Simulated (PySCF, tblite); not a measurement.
# C4H8BBrSi2: geometry, infrared bands and NMR shifts

What infrared bands and NMR shifts should C4H8BBrSi2 (`B[Si@@]1(Br)C[C@H](C#C)[SiH2]1`) show?

Programs: tblite 0.8.0 and PySCF 2.14.0, with density-fitted response routines of our own. Each step states its level of theory. These are calculated values for one molecule in the gas phase, unless marked as measured. Atoms count from 0, in the outputs and in this text.

## Step 1: The molecule as given

16 atoms, charge 0, multiplicity 1; geometry from: force field or distance geometry start.

Bonds of the start (Å): B0–Si1 1.92, Si1–Br2 2.22, Si1–C3 1.89, C3–C4 1.48, C4–C5 1.47, C5–C6 1.21, C4–Si7 1.84, Si7–Si1 2.23, B0–H8 1.20, B0–H9 1.19, C3–H10 1.10, C3–H11 1.11, C4–H12 1.12, C6–H13 1.07, Si7–H14 1.46, Si7–H15 1.47.

## Step 2: Optimising the geometry with GFN2-xTB

Job settings and geometry (Å):

```
{"job": {"kind": "relax", "xc": "GFN2-xTB", "basis": "xTB"}, "charge": 0, "multiplicity": 1}
B     -1.635500    -0.822500    -1.662400
Si    -1.096300    -1.279400     0.119500
Br    -1.923500    -3.118100     1.039400
C      0.733900    -0.929600     0.427100
C      0.425000     0.485900     0.113500
C      1.540700     1.405100     0.393300
C      2.452600     2.172200     0.616100
Si    -0.862900     0.515800     1.420700
H     -1.949600     0.324300    -1.820400
H     -1.039900    -1.332200    -2.553700
H      0.987900    -1.177800     1.470500
H      1.376600    -1.496300    -0.278600
H      0.040100     0.619100    -0.934200
H      3.272300     2.835400     0.820900
H     -0.410500     0.270500     2.787100
H     -1.918400     1.536600     1.297200
```

Command:

```bash
$ OMP_NUM_THREADS=1 python probes_run.py task.json out
```

This one command runs all jobs of the session in turn.

**Question.** This job is followed by: GFN2-xTB harmonic vibrations, gas phase; GIAO PBE0/pcSseg-1 NMR shielding, non-relativistic, gas phase. Predict these results of the whole session: strongest single infrared mode (GFN2-xTB); zero-point energy (GFN2-xTB); 13C shifts against TMS (PBE0/pcSseg-1); 1H shifts against TMS (PBE0/pcSseg-1, means over atoms taken as alike); 11B shifts against BF3·OEt2 (PBE0/pcSseg-1); 29Si shifts against TMS (PBE0/pcSseg-1); 79Br shifts against HBr (PBE0/pcSseg-1).

**Answer**, as computed:

| quantity | value |
| --- | --- |
| strongest single infrared mode (GFN2-xTB) | 2213 cm⁻¹, 391 km/mol |
| zero-point energy (GFN2-xTB) | 63.3 kcal/mol |
| 13C shifts against TMS (PBE0/pcSseg-1) | 93.4, 77.7, 34.7, 14.4 ppm |
| 1H shifts against TMS (PBE0/pcSseg-1, means over atoms taken as alike) | 10.14, 4.93, 4.87, 2.87, 2.80, 2.33, 1.94 ppm |
| 11B shifts against BF3·OEt2 (PBE0/pcSseg-1) | 110.1 ppm |
| 29Si shifts against TMS (PBE0/pcSseg-1) | 22.0, -27.2 ppm |
| 79Br shifts against HBr (PBE0/pcSseg-1) | -11 ppm |

In words: The optimisation took 156 steps and gained 1.710 eV; among the close pairs (by a distance rule), Si1–Si7 changed most, from 2.229 to 2.370 Å. All 42 modes are real, so the xTB geometry is a minimum. The strongest single mode, at 2213 cm⁻¹, moves mainly H15. GFN2-xTB is a fitted tight-binding method: band positions and strengths are rough. Its intensities can rank the bands wrongly. At PBE0/pcSseg-1: Shielding is most anisotropic at Br2 (span 630 ppm, paramagnetic term -491 ppm). Spin-orbit coupling is left out, which matters for shieldings and couplings at and beside the heavy atoms.

Wall-clock, with 16 atoms in the input: PBE0/pcSseg-1 NMR shielding in PySCF, 51 s, on one thread of AMD EPYC 7R43. The hosts were shared with other jobs, which can slow a run.
